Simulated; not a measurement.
# PbZrO3: the band gap up the ladder of functionals

The task here is to estimate one member of a computed series from the others.

Program: an electronic-structure code. PAW datasets, plane waves. The values are computed, spin-unpolarised, and not measurements.

### The system as given

The cell was relaxed beforehand with r2SCAN.

Space group Pm-3m (No. 221), cubic; conventional cell a = 4.160 Å, 14.39 Å³ an atom. Pb has 12 O at 2.94 Å; Zr has 6 O at 2.08 Å; O has 2 Zr at 2.08 Å and 4 Pb at 2.94 Å.

The structure in full:

```cif
data_structure
_symmetry_space_group_name_H-M 'P 1'
_symmetry_Int_Tables_number 1
_cell_length_a 4.1595
_cell_length_b 4.1595
_cell_length_c 4.1595
_cell_angle_alpha 90.000
_cell_angle_beta 90.000
_cell_angle_gamma 90.000
_cell_volume 71.97
loop_
_atom_site_label
_atom_site_type_symbol
_atom_site_fract_x
_atom_site_fract_y
_atom_site_fract_z
_atom_site_occupancy
Pb1 Pb 0.00000 0.00000 0.00000 1
Zr1 Zr 0.50000 0.50000 0.50000 1
O1 O 0.50000 0.50000 0.00000 1
O2 O 0.50000 0.00000 0.50000 1
O3 O 0.00000 0.50000 0.50000 1
```

The first run:

input.yaml

```yaml
crystal:
  lattice:
    - [4.1595313804, 0.0, 0.0]
    - [0.0, 4.1595313804, 0.0]
    - [0.0, 0.0, 4.1595313804]
  atoms:
    - { symbol: Pb, position: [0.0, 0.0, 0.0] }
    - { symbol: Zr, position: [0.5, 0.5, 0.5] }
    - { symbol: O, position: [0.5, 0.5, 0.0] }
    - { symbol: O, position: [0.5, 0.0, 0.5] }
    - { symbol: O, position: [0.0, 0.5, 0.5] }
kpoints:
  mp_grid: { grid: [6, 6, 6] }
  band_path:
    path:
      - [[0.0, 0.0, 0.0], [-1.186304423316e-50, 0.5, -1.22453658058e-68], [0.5, 0.5, 8.512743686658e-35], [0.0, 0.0, 0.0], [0.5, 0.5, 0.5], [-1.186304423316e-50, 0.5, -1.22453658058e-68]]
      - [[0.5, 0.5, 0.5], [0.5, 0.5, 8.512743686658e-35]]
    npoints: 10
hamiltonian:
  xc: pbe
scf:
  occupations: { method: fermi_dirac, width: 0.02 }
  n_extra_bands: 5
output:
  forces: true
  stress: true
  eigenvalues: true
```

On the command line:

```console
> dft run input.yaml --threads 4 --pin off --max-ram 7372MiB --backend cpu --events-out ev --progress --plain --runs-dir out
```

Steps of the session up to this table: PBE bands along the symmetry lines; r2SCAN; Single point with HSE06; PBE+SOC; PBE0 at the same geometry; LDA at the same geometry; DDH-PBE0 at the same geometry; r2SCANh.

One of the session's tables, all rows but one given; the rest of the session is left out.

```
   level  gap (eV)
     PBE         ?
  r2SCAN      2.85
   HSE06      3.48
 PBE+SOC      2.06
    PBE0      4.15
     LDA      2.27
DDH-PBE0      3.43
 r2SCANh      3.51
```

Q: Estimate the row for PBE from the others.

**Answer.** gap (eV): 2.39. In the column «gap (eV)» it lies between LDA (2.27) and r2SCAN (2.85).

Meshes: PBE 6×6×6, r2SCAN 6×6×6, HSE06 4×4×4, PBE+SOC 6×6×6, PBE0 4×4×4, LDA 6×6×6, DDH-PBE0 4×4×4, r2SCANh 4×4×4

PBE+SOC gives the least gap, 2.06 eV, and PBE0 the largest, 4.15 eV. PBE reaches 69 % of the HSE06 value, and r2SCAN 82 %. PBE0 lies 0.67 eV above HSE06, which differs from it by screening the long-range exchange. The levels disagree on whether the gap is direct.

Limits of these values: Warnings in the runs' records: stress scf threshold loose, stress exchange threshold loose.

Time and hardware: 8 timed runs behind this (inputs of 5 atoms) took 0.56 to 22 s of wall time each (median 9.9 s), on 4 threads of Intel Xeon 6975P-C (Granite Rapids). Among them: LDA single point, 0.56 s; PBE band structure, 0.8 s; r2SCAN single point, 1.1 s; PBE0 single point, 17 s; HSE06 single point, 17 s; r2SCANh single point, 22 s. The times give a sense of scale, and aren't a controlled comparison. The hosts were shared with other jobs. The program was a development build.
